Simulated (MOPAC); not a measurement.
**BSiH4ClO (SMILES OB([SiH3])Cl) in MOPAC**

Aim: energy and forces of BSiH4ClO.

Program for the calculation: MOPAC 23.2.5.

4 further runs of the same task are left out: 2 that didn't finish, 2 set aside as unsound or not needed.

## (1) The molecule

The species is BSiH4ClO (8 atoms), meant as a singlet with charge 0. As SMILES, `OB([SiH3])Cl`. Geometry: relaxed at PBE0-D4/def2-TZVP. This is one conformer, not always the lowest.

Bond lengths: O1–B2 1.343 Å, B2–Si3 2.023 Å, B2–Cl4 1.779 Å, O1–H5 0.965 Å, Si3–H6 1.486 Å, Si3–H7 1.488 Å, Si3–H8 1.488 Å. Angles: O1–B2–Si3 121.8°, O1–B2–Cl4 119.2°, Si3–B2–Cl4 119.0°, B2–O1–H5 113.9°, B2–Si3–H6 112.1°, B2–Si3–H7 109.2°, B2–Si3–H8 109.2°, H6–Si3–H7 109.1°, H6–Si3–H8 109.1°, H7–Si3–H8 108.1°.

## (2) The run

job.mop

```
PM6-ORG ITRY=80 1SCF SINGLET EPS=24.9 GRADIENTS CHARGE=0 AUX(PRECISION=6) THREADS=1
BClH4OSi

O     0.000000  0    0.000000  0    0.000000  0   0   0   0
B     1.342913  1    0.000000  0    0.000000  0   1   0   0
Si    2.023053  1  121.817310  1    0.000000  0   2   1   0
Cl    1.778554  1  119.151020  1 -179.958290  1   2   1   3
H     0.964554  1  113.927210  1    0.003970  1   1   2   4
H     1.486457  1  112.058200  1    0.315240  1   3   2   1
H     1.488154  1  109.081320  1  121.052470  1   3   6   2
H     1.488102  1  109.094640  1  117.846990  1   3   6   7
```

Started as:

```console
$ mopac job.mop
```

job.out:

```text
MOPAC v23.2.5
PM6-ORG CALCULATION RESULTS

 *  PM6-ORG    - The PM6-ORG Hamiltonian to be used
 *  SINGLET    - SPIN STATE DEFINED AS A SINGLET
 *
 *
 *
 *                 CHARGE ON SYSTEM = 0
 *
 *
 *
 *  EPS=24.9   - USE COSMO IMPLICIT SOLVATION MODEL
 *  1SCF       - DO 1 SCF AND THEN STOP
 *  THREADS=1  - MULTI-THREADING NOT USED
 *  ITRY=      - DO A MAXIMUM OF    80 ITERATIONS FOR SCF
 *  AUX        - OUTPUT AUXILIARY INFORMATION
 *  GRADIENTS  - ALL GRADIENTS TO BE PRINTED
PM6-ORG ITRY=80 1SCF SINGLET EPS=24.9 GRADIENTS CHARGE=0 AUX(PRECISION=6) THREADS=1
 BClH4OSi

  ATOM    CHEMICAL      BOND LENGTH      BOND ANGLE     TWIST ANGLE
 NUMBER    SYMBOL       (ANGSTROMS)      (DEGREES)       (DEGREES)
   (I)                     NA:I           NB:NA:I       NC:NB:NA:I       NA    NB    NC
     1       O          0.00000000       0.0000000       0.0000000        0     0     0
     2       B          1.34291300  *    0.0000000       0.0000000        1     0     0
     3      Si          2.02305300  *  121.8173100  *    0.0000000        2     1     0
     4      Cl          1.77855400  *  119.1510200  * -179.9582900  *     2     1     3
     5       H          0.96455400  *  113.9272100  *    0.0039700  *     1     2     4
     6       H          1.48645700  *  112.0582000  *    0.3152400  *     3     2     1
     7       H          1.48815400  *  109.0813200  *  121.0524700  *     3     6     2
     8       H          1.48810200  *  109.0946400  *  117.8469900  *     3     6     7

          CARTESIAN COORDINATES

    NO.       ATOM           X           Y           Z

     1         O          0.0000      0.0000      0.0000
     2         B          1.3429      0.0000      0.0000
     3        Si          2.4095      1.7191      0.0000
     4        Cl          2.2093     -1.5533     -0.0011
     5         H         -0.3912     -0.8817     -0.0006
     6         H          1.5332      2.9197      0.0076
     7         H          3.2766      1.7573     -1.2088
     8         H          3.2888      1.7506      1.2001

          DATA ARE NOT AVAILABLE FOR ELEMENT NO.  5
          DATA ARE NOT AVAILABLE FOR ELEMENT NO. 14

          Parameters for some elements are missing

           Empirical Formula: H4 O B Si Cl  =     8 atoms

 *                                                                            *
 *     Error and normal termination messages reported in this calculation     *
 *                                                                            *
 * Parameters for some elements are missing                                   *
 * JOB ENDED NORMALLY                                                         *
 *                                                                            *

 TOTAL JOB TIME:             0.01 SECONDS

 == MOPAC DONE ==
```

Wall time 0.02 s (1 thread of Arm Neoverse N1, shared host).

## (3) Diagnosis

The input was rejected.

What is wrong: no parameters.
